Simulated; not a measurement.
# HfBS3: a trial structure relaxed, part 2 of 2

The task: take a trial cell of HfBS3 to zero force and stress.

DFT PBE+D3(BJ), scalar-relativistic, plane waves, PAW. Earlier steps stand in the parts before.

**4. Full relaxation**

The end of the coarse run is made exact in the group found at a tolerance of 0.06 Å and reduced to its primitive cell.

File input.yaml:

```yaml
crystal:
  lattice:
    - [1.7922462585, 1.0347538598, 9.3135190587]
    - [-1.7922462585, 1.0347538598, 9.3135190587]
    - [0.0, -2.0695077196, 9.3135190587]
  atoms:
    - { symbol: Hf, position: [0.8481965248, 0.8481965248, 0.8481965248] }
    - { symbol: B, position: [0.0611699721, 0.0611699721, 0.0611699721] }
    - { symbol: S, position: [0.0037196564, 0.0037196564, 0.0037196564] }
    - { symbol: S, position: [0.2329063722, 0.2329063722, 0.2329063722] }
    - { symbol: S, position: [0.1242363144, 0.1242363144, 0.1242363144] }
basis:
  ecutwfc: 420
kpoints:
  mp_grid: { grid: [12, 12, 12] }
hamiltonian:
  xc: pbe
  dispersion: d3bj
scf:
  occupations: { method: gaussian, width: 0.1 }
output:
  forces: true
  stress: true
  eigenvalues: true
  write_density: true
  write_potential: true
  elf: true
  volumetric_format: npy
relax:
  adjacent_minimum: "off"
  f_tol: 0.01
  max_steps: 80
  cell: { stress_tol: 0.05 }
```

Started as:

```console
dft run input.yaml --threads 1 --pin off --max-ram 2560MiB --backend cpu --events-out ev --progress --plain --runs-dir out
```

Output:

```text
Warning: RAYON_NUM_THREADS=1 ignored (pool sized by the plan → 1); use --threads N
basis.fft_grid_basis auto: the FFT boxes are laid along the combinations [[1, -1, 0], [0, 1, 0], [0, -1, 1]] of the cell's own vectors, 3.584, 9.541 and 3.584 Å long. The dense box has 24×64×24 points. Along the cell's own vectors, as sized, it would have 64×64×64, 7.11 times as many. Of the 6 symmetry operations that the crystal satisfies within crystal.symmetry.tolerance (time reversal apart; of a slab, those that keep its plane) the dense box along the cell's own vectors carries 6, and the one as laid loses 4 of those. basis.fft_grid_basis: typed keeps the cell's own vectors: state it where this run's energies or levels are differenced outside the engine with another run's, or held beside a run that keeps those vectors. Those combinations have planes normal to reciprocal vector 3, as the cell's own vectors have. Each planar average written beside output.write_density, output.write_potential has a row for each plane of the box: 24. The volumetric files lie along those combinations, not along the cell's own vectors: a cube or XSF file states them, and fields.json those of NumPy files.
Engine: dft, aarch64-unknown-linux-gnu
Pseudopotentials: kind: paw
Pseudopotential: Hf, paw, valence charge 26, recommended cutoff 420 eV (normal), Hf.paw
Pseudopotential: B, paw, valence charge 3, recommended cutoff 420 eV (normal), B.paw
Pseudopotential: S, paw, valence charge 6, recommended cutoff 420 eV (normal), S.paw
Functional definition: PBE
  parameter kappa = 0.804
  parameter beta = 0.06672455060314922
  exchange = pbe_x(kappa = kappa, mu = beta*pi^2/3)
  correlation = pbe_c(beta = beta)
Crystal: 5 atoms, lattice volume = 103.633 Å³
Basis set: ecut = 420 eV, 1987 PW (Γ), FFT grids on a1−a2, a2, −a2+a3, exchange–correlation on 48×128×48 points (8 copies of the dense FFT grid, shifted against one another)
Bands: 29, of which v1, the nominal top of the filled ones, is band 24 counted from 1 (23 counted from 0)
Symmetry: 6 space group operations
Space group: R3m (ITA 160), of the structure as read, at distance tolerance 4.7e-5 Å
k-points: 189 of 1728 (time reversal used)
Non-local potential: Hf, projectors of the file, l = 0: 3, l = 1: 2, l = 2: 2, l = 3: 3
Non-local potential: B, projectors of the file, l = 0: 2, l = 1: 2, l = 2: 1
Non-local potential: S, projectors of the file, l = 0: 2, l = 1: 2, l = 2: 2
PAW form: soft (Blöchl's): semilocal exchange-correlation on the pseudo side does not see the compensation charge
PAW one-centre angular grid: Hf, 590 points (default); XC on 64 Gauss nodes
PAW one-centre angular grid: B, 110 points (default); XC on 64 Gauss nodes
PAW one-centre angular grid: S, 110 points (default); XC on 64 Gauss nodes
Initial density: superposition of atomic densities (neutral atoms: chi_scale 0, normalization atom), corrected by the library's trained network
Initial wavefunctions: pseudopotential atomic-orbital guess
Functional: x = pbe(κ = 0.804, μ = 0.2195149727645171), c = pbe(β = 0.06672455060314922)
SCF iter   1: F=—  HF=-18588.031552 eV  |F-HF|=—  |Δ(HF+E_count)|=         —  Δρ=3.89e-3  dr2=3.98e-2  ethr=1.77e-3  ⟨swp⟩=6.0  Hψ=23340  notcnv=0
preconditioner: auto → LDOS  [metal: Δε(μ)=0.006 eV  Ē_g=11.110 eV  σ=0.100 eV  W_gap=0.03  n_scr=30 (ndim 8)  ℏωp=22.8 eV  f_vac=0.029  D(μ)=3.05/eV (n_scr^D=24)  β→1.0]
SCF iter   2: F=—  HF=-18588.031819 eV  |F-HF|=—  |Δ(HF+E_count)|=   2.66e-4  Δρ=3.32e-3  dr2=3.09e-2  ethr=8.48e-5  ⟨swp⟩=2.0  Hψ=10017  notcnv=0  defer=227
SCF iter   3: F=—  HF=-18588.027453 eV  |F-HF|=—  |Δ(HF+E_count)|=   4.37e-3  Δρ=1.18e-3  dr2=5.65e-3  ethr=6.58e-5  ⟨swp⟩=2.0  Hψ=7378  notcnv=0  defer=227
SCF iter   4: F=—  HF=-18588.026962 eV  |F-HF|=—  |Δ(HF+E_count)|=   4.90e-4  Δρ=3.49e-4  dr2=3.56e-4  ethr=1.20e-5  ⟨swp⟩=2.0  Hψ=6550  notcnv=0  defer=227
SCF iter   5: F=—  HF=-18588.026953 eV  |F-HF|=—  |Δ(HF+E_count)|=   9.48e-6  Δρ=1.24e-4  dr2=4.40e-5  ethr=7.58e-7  ⟨swp⟩=2.2  Hψ=7568  notcnv=0  defer=227
SCF iter   6: F=—  HF=-18588.026960 eV  |F-HF|=—  |Δ(HF+E_count)|=   7.03e-6  Δρ=4.78e-5  dr2=6.68e-6  ethr=9.35e-8  ⟨swp⟩=2.3  Hψ=7854  notcnv=0  defer=227
SCF iter   7: F=—  HF=-18588.026959 eV  |F-HF|=—  |Δ(HF+E_count)|=   5.39e-7  Δρ=1.89e-5  dr2=1.10e-6  ethr=1.42e-8  ⟨swp⟩=2.0  Hψ=9365  notcnv=0  defer=227
SCF iter   8: F=-18588.026959 eV  HF=-18588.026959 eV  |F-HF|=8.46e-8  |Δ(HF+E_count)|=   9.51e-8  Δρ=8.17e-6  dr2=6.16e-8  ethr=2.13e-10  ⟨swp⟩=12.0  Hψ=43786  notcnv=0
SCF 1 converged in 8 iterations: F = -18588.026959 eV  dr2 = 6.16e-8
relax step   1: F+E_penalty+E_count = -18588.02695910 eV  Δ(F+E_penalty+E_count) = +0.000e0 eV  max|allowed force component| = 1.305e-2 eV/Å  Δτ_max = 0.0000 Å  P = +0.020 GPa  Ω = 103.633 Å³  (8 SCF iters, dr2 threshold 1.00e-7 eV, accepted)
Crystal: 5 atoms, lattice volume = 103.868 Å³
Initial density: handed on by an earlier stage of this run
Initial wavefunctions: those handed on with the density
iter 1 solved again at ethr=1.50e-6 eV; its pass at ethr=3.10e-3 eV (dr2=7.05e-4 eV) is discarded
SCF iter   1: F=—  HF=-18588.027039 eV  |F-HF|=—  |Δ(HF+E_count)|=         —  Δρ=6.38e-4  dr2=6.54e-4  ethr=1.50e-6  ⟨swp⟩=2.0  Hψ=27933  notcnv=0
preconditioner: auto → LDOS  [metal: Δε(μ)=0.004 eV  Ē_g=11.111 eV  σ=0.100 eV  W_gap=0.02  n_scr=30 (ndim 8)  ℏωp=22.8 eV  f_vac=0.033  D(μ)=3.04/eV (n_scr^D=24)  β→1.0]
SCF iter   2: F=—  HF=-18588.026968 eV  |F-HF|=—  |Δ(HF+E_count)|=   7.08e-5  Δρ=4.22e-4  dr2=2.84e-4  ethr=1.39e-6  ⟨swp⟩=2.0  Hψ=9747  notcnv=0
SCF iter   3: F=—  HF=-18588.026903 eV  |F-HF|=—  |Δ(HF+E_count)|=   6.44e-5  Δρ=1.13e-4  dr2=5.52e-5  ethr=6.05e-7  ⟨swp⟩=2.0  Hψ=9739  notcnv=0
SCF iter   4: F=—  HF=-18588.026906 eV  |F-HF|=—  |Δ(HF+E_count)|=   2.46e-6  Δρ=5.61e-5  dr2=9.29e-6  ethr=1.17e-7  ⟨swp⟩=2.0  Hψ=6844  notcnv=0
SCF iter   5: F=—  HF=-18588.026894 eV  |F-HF|=—  |Δ(HF+E_count)|=   1.17e-5  Δρ=2.21e-5  dr2=1.67e-6  ethr=1.98e-8  ⟨swp⟩=2.0  Hψ=7258  notcnv=0
SCF iter   6: F=—  HF=-18588.026894 eV  |F-HF|=—  |Δ(HF+E_count)|=   1.35e-7  Δρ=7.73e-6  dr2=1.10e-7  ethr=3.55e-9  ⟨swp⟩=1.9  Hψ=6005  notcnv=0
SCF iter   7: F=—  HF=-18588.026894 eV  |F-HF|=—  |Δ(HF+E_count)|=   2.62e-9  Δρ=2.98e-6  dr2=1.21e-8  ethr=2.35e-10  ⟨swp⟩=2.0  Hψ=9607  notcnv=0
SCF iter   8: F=-18588.026894 eV  HF=-18588.026894 eV  |F-HF|=8.88e-10  |Δ(HF+E_count)|=   2.11e-9  Δρ=1.02e-6  dr2=1.71e-9  ethr=2.26e-11  ⟨swp⟩=8.2  Hψ=32099  notcnv=0
SCF 2 converged in 8 iterations: F = -18588.026894 eV  dr2 = 1.71e-9
relax step   2: F+E_penalty+E_count = -18588.02689403 eV  Δ(F+E_penalty+E_count) = +6.507e-5 eV  max|allowed force component| = 9.425e-3 eV/Å  Δτ_max = 0.0061 Å  P = +0.003 GPa  Ω = 103.868 Å³  energy of the carried Pulay correction = -5.337e-5 eV  (8 SCF iters, dr2 threshold 1.06e-8 eV, rejected (line search))
Crystal: 5 atoms, lattice volume = 103.744 Å³
iter 1 solved again at ethr=4.25e-7 eV; its pass at ethr=3.10e-3 eV (dr2=2.00e-4 eV) is discarded
SCF iter   1: F=—  HF=-18588.026993 eV  |F-HF|=—  |Δ(HF+E_count)|=         —  Δρ=3.29e-4  dr2=1.85e-4  ethr=4.25e-7  ⟨swp⟩=2.8  Hψ=27957  notcnv=0
preconditioner: auto → LDOS  [metal: Δε(μ)=0.002 eV  Ē_g=11.116 eV  σ=0.100 eV  W_gap=0.01  n_scr=30 (ndim 8)  ℏωp=22.8 eV  f_vac=0.032  D(μ)=3.04/eV (n_scr^D=24)  β→1.0]
SCF iter   2: F=—  HF=-18588.026977 eV  |F-HF|=—  |Δ(HF+E_count)|=   1.64e-5  Δρ=2.18e-4  dr2=7.54e-5  ethr=3.93e-7  ⟨swp⟩=2.0  Hψ=9746  notcnv=0
SCF iter   3: F=—  HF=-18588.026970 eV  |F-HF|=—  |Δ(HF+E_count)|=   6.77e-6  Δρ=5.99e-5  dr2=1.58e-5  ethr=1.60e-7  ⟨swp⟩=2.0  Hψ=9739  notcnv=0
SCF iter   4: F=—  HF=-18588.026952 eV  |F-HF|=—  |Δ(HF+E_count)|=   1.77e-5  Δρ=2.97e-5  dr2=2.66e-6  ethr=3.36e-8  ⟨swp⟩=2.0  Hψ=6833  notcnv=0
SCF iter   5: F=—  HF=-18588.026955 eV  |F-HF|=—  |Δ(HF+E_count)|=   2.94e-6  Δρ=1.18e-5  dr2=4.70e-7  ethr=5.67e-9  ⟨swp⟩=2.0  Hψ=7268  notcnv=0
SCF iter   6: F=—  HF=-18588.026955 eV  |F-HF|=—  |Δ(HF+E_count)|=   3.85e-8  Δρ=4.09e-6  dr2=3.08e-8  ethr=1.00e-9  ⟨swp⟩=1.9  Hψ=5995  notcnv=0
SCF iter   7: F=—  HF=-18588.026955 eV  |F-HF|=—  |Δ(HF+E_count)|=  8.88e-10  Δρ=1.60e-6  dr2=3.24e-9  ethr=6.55e-11  ⟨swp⟩=2.0  Hψ=9609  notcnv=0
SCF iter   8: F=—  HF=-18588.026955 eV  |F-HF|=—  |Δ(HF+E_count)|=  6.66e-10  Δρ=5.22e-7  dr2=5.18e-10  ethr=6.89e-12  ⟨swp⟩=2.0  Hψ=9636  notcnv=0
SCF iter   9: F=—  HF=-18588.026955 eV  |F-HF|=—  |Δ(HF+E_count)|=  6.55e-11  Δρ=2.60e-7  dr2=1.05e-10  ethr=1.10e-12  ⟨swp⟩=2.0  Hψ=9810  notcnv=0
SCF iter  10: F=-18588.026955 eV  HF=-18588.026955 eV  |F-HF|=1.82e-11  |Δ(HF+E_count)|=  4.00e-11  Δρ=1.08e-7  dr2=3.15e-11  ethr=1.00e-12  ⟨swp⟩=6.1  Hψ=27312  notcnv=0
SCF 3 converged in 10 iterations: F = -18588.026955 eV  dr2 = 3.15e-11
relax step   3: F+E_penalty+E_count = -18588.02695494 eV  Δ(F+E_penalty+E_count) = +4.161e-6 eV  max|allowed force component| = 4.817e-3 eV/Å  Δτ_max = 0.0028 Å  P = +0.006 GPa  Ω = 103.744 Å³  energy of the carried Pulay correction = -2.519e-5 eV  (10 SCF iters, accepted)
Initial wavefunctions: pseudopotential atomic-orbital guess (no wavefunctions were taken with the density)
iter 1 solved again at ethr=7.23e-7 eV; its pass at ethr=3.10e-3 eV (dr2=3.40e-4 eV) is discarded
SCF iter   1: F=—  HF=-18588.026979 eV  |F-HF|=—  |Δ(HF+E_count)|=         —  Δρ=2.36e-6  dr2=2.07e-9  ethr=7.23e-7  ⟨swp⟩=3.0  Hψ=38288  notcnv=0
eigensolver tolerance schedule: the retry pair's looser diagonalisation over-reported the residual by 164287.32 of it (diagonalisation noise at an unbounded share of the residual, at the tolerance the schedule requests for it); recorded, not acted on — ethr = c·dr2/N_el stays at c = 1.0e-1
preconditioner: auto → LDOS  [metal: Δε(μ)=0.002 eV  Ē_g=11.114 eV  σ=0.100 eV  W_gap=0.01  n_scr=30 (ndim 8)  ℏωp=22.8 eV  f_vac=0.032  D(μ)=3.04/eV (n_scr^D=24)  β→1.0]
SCF iter   2: F=—  HF=-18588.026981 eV  |F-HF|=—  |Δ(HF+E_count)|=   2.53e-6  Δρ=2.44e-6  dr2=5.28e-9  ethr=4.40e-12  ⟨swp⟩=4.0  Hψ=15535  notcnv=0
SCF iter   3: F=—  HF=-18588.026981 eV  |F-HF|=—  |Δ(HF+E_count)|=   1.87e-9  Δρ=1.10e-6  dr2=6.49e-10  ethr=4.40e-12  ⟨swp⟩=2.0  Hψ=9934  notcnv=0
SCF iter   4: F=—  HF=-18588.026981 eV  |F-HF|=—  |Δ(HF+E_count)|=  3.64e-11  Δρ=6.60e-7  dr2=2.63e-10  ethr=1.38e-12  ⟨swp⟩=2.1  Hψ=8770  notcnv=0
SCF iter   5: F=-18588.026981 eV  HF=-18588.026981 eV  |F-HF|=5.09e-11  |Δ(HF+E_count)|=  7.28e-12  Δρ=1.28e-7  dr2=4.89e-11  ethr=1.00e-12  ⟨swp⟩=5.8  Hψ=30530  notcnv=0
SCF 4 converged in 5 iterations: F = -18588.026981 eV  dr2 = 4.89e-11
relax step   4: F+E_penalty+E_count = -18588.02698150 eV  Δ(F+E_penalty+E_count) = -2.656e-5 eV  max|allowed force component| = 4.812e-3 eV/Å  Δτ_max = 0.0000 Å  P = +0.007 GPa  Ω = 103.744 Å³  stress off target by 1.80e-2 GPa  SCF on the basis re-selected at this cell (its energy is not comparable with the rows above)  (5 SCF iters)
basis re-selected at this cell: Δ(F+E_penalty+E_count) = -2.656e-5 eV, ΔP = +0.000 GPa vs the last step (what re-selecting the basis moved, of the pressure what is left beyond the Pulay correction that the steps carried, after the strain that the cell walked since its last selection, with what the two solves' SCF thresholds leave and, on support functions, any second-order correction that the steps lacked; it is no measure of the basis error at this ecutwfc). This SCF's stress stands 1.80e-2 GPa from its target on what of the cell is left free (relax.cell.stress_tol is 5.00e-2 GPa) and its largest allowed force component is 4.81e-3 eV/Å (relax.f_tol is 1.00e-2 eV/Å): within both
SCF converged after 5 iterations
Free energy (F): -18588.026981 eV
Harris-Foulkes:  -18588.026981 eV  (|F-HF|=5.09e-11)
Internal energy: -18588.011778 eV  (E = F + TS)
E sigma→0 (E₀):  -18588.019380 eV
Entropy (-TS):   -0.015204 eV (-3.041 meV/atom)
Fermi energy:    7.916339 eV
--- Per-component energies (eV) ---
  E_band       = -270.425095
  E_kinetic    = 790.144293
  E_local      = -10896.905102  (includes V_loc(G=0)·N_el)
  E_nonlocal   = -1145.612346
  E_hartree    = 5069.303875
  E_xc         = -621.691177
  E_vxc        = -564.194256  (∫ρ·V_xc dr)
  E_paw        = -8806.520974  (= ΣΔE_a)
  E_vpaw       = 1407.534935  (= ΣTr[D̂ρ^β])
  E_aug_tail   = 0.000000  (compensation charges beyond the density's cutoff)
  E_ewald      = -2975.273504
  E_disp       = -1.456843  (pairwise vdW)
  E_smearing   = -0.015204  (= −TS)
  E_closure    = -0.000000  (closes the sum)
  Σ components = -18588.026981   (vs F -18588.026981, Δ=0.00e0)
--- Forces (eV/Å), atoms counted from 1 ---
  atom   1  Hf     0.00000000    -0.00000000    -0.00189771
  atom   2  B     -0.00000000     0.00000000    -0.00481311
  atom   3  S      0.00000000     0.00000000     0.00072513
  atom   4  S      0.00000000    -0.00000000     0.00228203
  atom   5  S      0.00000000    -0.00000000     0.00370020
  max |Σ_I F_I| component: 3.46e-6 eV/Å
--- Stress (GPa, compression-positive) ---
        0.001086       0.000000       0.000000
        0.000000       0.001086      -0.000000
        0.000000      -0.000000       0.018025
  P = ⅓ Tr σ = 0.0067 GPa (0.067 kbar)
--- Band table (eV; the first three rows and the last of 189) ---
  k-point 0: bands = ["-54.5822", "-23.3273", "-23.1831", "-23.1831", "-7.6362", "-5.7288", "-5.4139", "-4.5509", "-4.5506", "-4.5506", "-4.5321", "-4.5321", "-4.5096", "-4.4644", "-0.0478", "2.2333", "4.2378", "4.2378", "4.9612", "5.3632", "5.3632", "6.9136", "6.9136", "9.0220", "9.7979", "9.7979", "10.4487", "11.0740", "11.0740"]
  k-point 1: bands = ["-54.5817", "-23.3242", "-23.1986", "-23.1866", "-7.5881", "-5.6967", "-5.3778", "-4.5508", "-4.5496", "-4.5487", "-4.5329", "-4.5323", "-4.5114", "-4.4603", "-0.0161", "2.2850", "3.9709", "4.2407", "4.9528", "5.2115", "5.3111", "6.6717", "6.8634", "8.9478", "9.7101", "9.8215", "10.7978", "11.0051", "11.1964"]
  k-point 2: bands = ["-54.5802", "-23.3159", "-23.2404", "-23.1959", "-7.4558", "-5.6061", "-5.2780", "-4.5492", "-4.5468", "-4.5445", "-4.5346", "-4.5329", "-4.5161", "-4.4479", "0.0705", "2.4292", "3.3474", "4.2137", "4.6936", "5.0767", "5.2180", "6.0993", "6.7367", "8.5786", "9.6379", "9.8816", "10.9884", "11.5150", "11.6468"]
  k-point 188: bands = ["-54.5822", "-23.3273", "-23.1831", "-23.1831", "-7.6272", "-5.8751", "-5.2536", "-4.5510", "-4.5506", "-4.5506", "-4.5321", "-4.5321", "-4.5096", "-4.4567", "-0.2714", "2.8799", "4.2340", "4.2340", "4.3152", "5.3851", "5.3851", "6.8639", "6.8639", "9.1301", "9.9003", "9.9003", "10.7875", "11.1032", "11.1032"]
--- Relaxed structure (3 steps of the walk, 2 accepted, 1 SCFs on fresh bases) ---
  F+E_penalty+E_count = -18588.02698150 eV   max|allowed force component| = 4.812e-3 eV/Å   (the final SCF, on the basis selected at the relaxed cell)
  cell:  # Å, volume = 103.7439 Å³
    - [1.7926001055902818, 1.0349581535119012, 9.319772695884799]
    - [-1.7926001055902818, 1.0349581535119012, 9.319772695884799]
    - [-2.2627835011693278e-34, -2.0699163070238025, 9.319772695884799]
  atoms:
    - { symbol: Hf, position: [0.848129628044665, 0.848129628044665, 0.848129628044665] }
    - { symbol: B, position: [0.06122541921465656, 0.06122541921465656, 0.06122541921465656] }
    - { symbol: S, position: [0.0038147229405894587, 0.0038147229405894587, 0.0038147229405894587] }
    - { symbol: S, position: [0.2328063717934926, 0.2328063717934926, 0.2328063717934926] }
    - { symbol: S, position: [0.12425269790659621, 0.12425269790659621, 0.12425269790659621] }
```

Wall time 8.8 min (1 thread of Arm Neoverse N1, shared host); peak memory 0.71 GiB.

The steps of the relaxation:

```
step  E - E(step 1) (eV/cell)  largest force component (eV/Å)  pressure (GPa)  volume (Å³)
   1                   0.0000                          0.0131            0.02       103.63
   2                   0.0001                          0.0094            0.00       103.87
   3                   0.0000                          0.0048            0.01       103.74
   4                   0.0000                          0.0048            0.01       103.74
```

Step 1 is the start. Step 4 repeats the geometry before it on a plane-wave basis chosen anew for that cell, so its energy need not be comparable with the rows above. Step 2 was tried and not accepted.

Lengths and angles in the start's conventional setting:

|  | before | after | change |
| --- | --- | --- | --- |
| a (Å) | 3.584 | 3.585 | 0.0 % |
| b (Å) | 3.584 | 3.585 | 0.0 % |
| c (Å) | 27.941 | 27.959 | +0.1 % |
| volume (Å³/atom) | 20.73 | 20.75 | +0.1 % |
| shortest distance (Å) | 1.605 | 1.605 | 0.0 % |
| space group (0.01 Å) | R3m | R3m | same |

The run keeps the 6 symmetry operations of the start, so it could not have lowered the symmetry.

Axes a, b and c in the maps are those of this run's conventional cell (a, b, c = 3.585, 3.585, 27.959 Å).

Density in a lattice plane of the grid's cell (edges 3.59 and 27.96 Å, at 0.000 of the third edge), which holds Hf and B and S.

Values in e/Å³, 12 rows by 6 columns:
```
 0.05  0.08  0.19  0.28  0.19  0.08
17.32  3.84  0.23  0.16  0.23  3.84
 0.02  0.04  0.10  0.15  0.10  0.04
 0.03  0.06  0.23  0.39  0.23  0.06
 0.02  0.05  0.19  0.32  0.19  0.05
 0.09  0.11  0.22  0.39  0.22  0.11
 0.02  0.03  0.10  0.16  0.10  0.03
 0.03  0.06  0.23  0.40  0.23  0.06
 1.13  0.89  0.19  0.06  0.19  0.89
 0.30  0.25  0.23  0.35  0.23  0.25
 1.11  0.51  0.10  0.03  0.10  0.51
 0.13  1.10  0.23  0.05  0.23  1.10
```
Columns run along the first of these edges and rows up along the second, over one cell in 6 and 12 even steps from the bottom left corner. Atoms in the plane (fractional): Hf at (0.00, 0.85), B at (0.00, 0.06), S at (0.00, 0.00), S at (0.00, 0.23), S at (0.00, 0.12).

ELF in the same plane.

Values, 12 rows by 6 columns:
```
0.07 0.19 0.64 0.75 0.64 0.19
0.83 0.69 0.11 0.28 0.11 0.69
0.02 0.05 0.27 0.43 0.27 0.05
0.02 0.16 0.75 0.84 0.75 0.16
0.01 0.11 0.64 0.81 0.64 0.11
0.36 0.22 0.10 0.12 0.10 0.22
0.01 0.04 0.27 0.44 0.27 0.04
0.02 0.15 0.75 0.84 0.75 0.15
0.75 0.88 0.65 0.06 0.64 0.88
0.32 0.29 0.11 0.18 0.11 0.29
0.86 0.76 0.27 0.02 0.27 0.76
0.00 0.82 0.75 0.05 0.75 0.82
```
Columns run along the first of these edges and rows up along the second, over one cell in 6 and 12 even steps from the bottom left corner. Atoms in the plane (fractional): Hf at (0.00, 0.85), B at (0.00, 0.06), S at (0.00, 0.00), S at (0.00, 0.23), S at (0.00, 0.12).

Both are smooth fields of the valence electrons: close to the nuclei they are not physical.

The highest ELF values outside the cores: 0.93 beside S, off the lines to its neighbours, 0.9 Å from S; 0.92 on the B–S line, 0.8 Å from B; 0.91 in the shell around S, 0.7 Å from S.

**5. Results**

What follows sums up all 2 parts. Changes of volume or cell count from the first structure of part 1.

| quantity | value |
| --- | --- |
| symmetry at the end (tolerance 0.05 Å) | space group R3m (No. 160) |
| conventional cell | a = 3.585 Å, b = 3.585 Å, c = 27.959 Å, α = 90.00°, β = 90.00°, γ = 120.00° |
| volume | 20.75 Å³/atom |
| energy over the elements | -0.66 eV/atom |
| gap on the mesh | none (metal) |

The space group R3m (No. 160) is kept, and the volume per atom grows by 5.3 % from the first guess. It lies below the elements, which doesn't yet make it stable: competing phases were not computed in this session. No finished test with a distortion of lower symmetry is shown, so the end may be a saddle point. The runs treat Hf without spin-orbit coupling. Spin polarisation is off in the runs that give these values; a magnetic solution could lie lower.
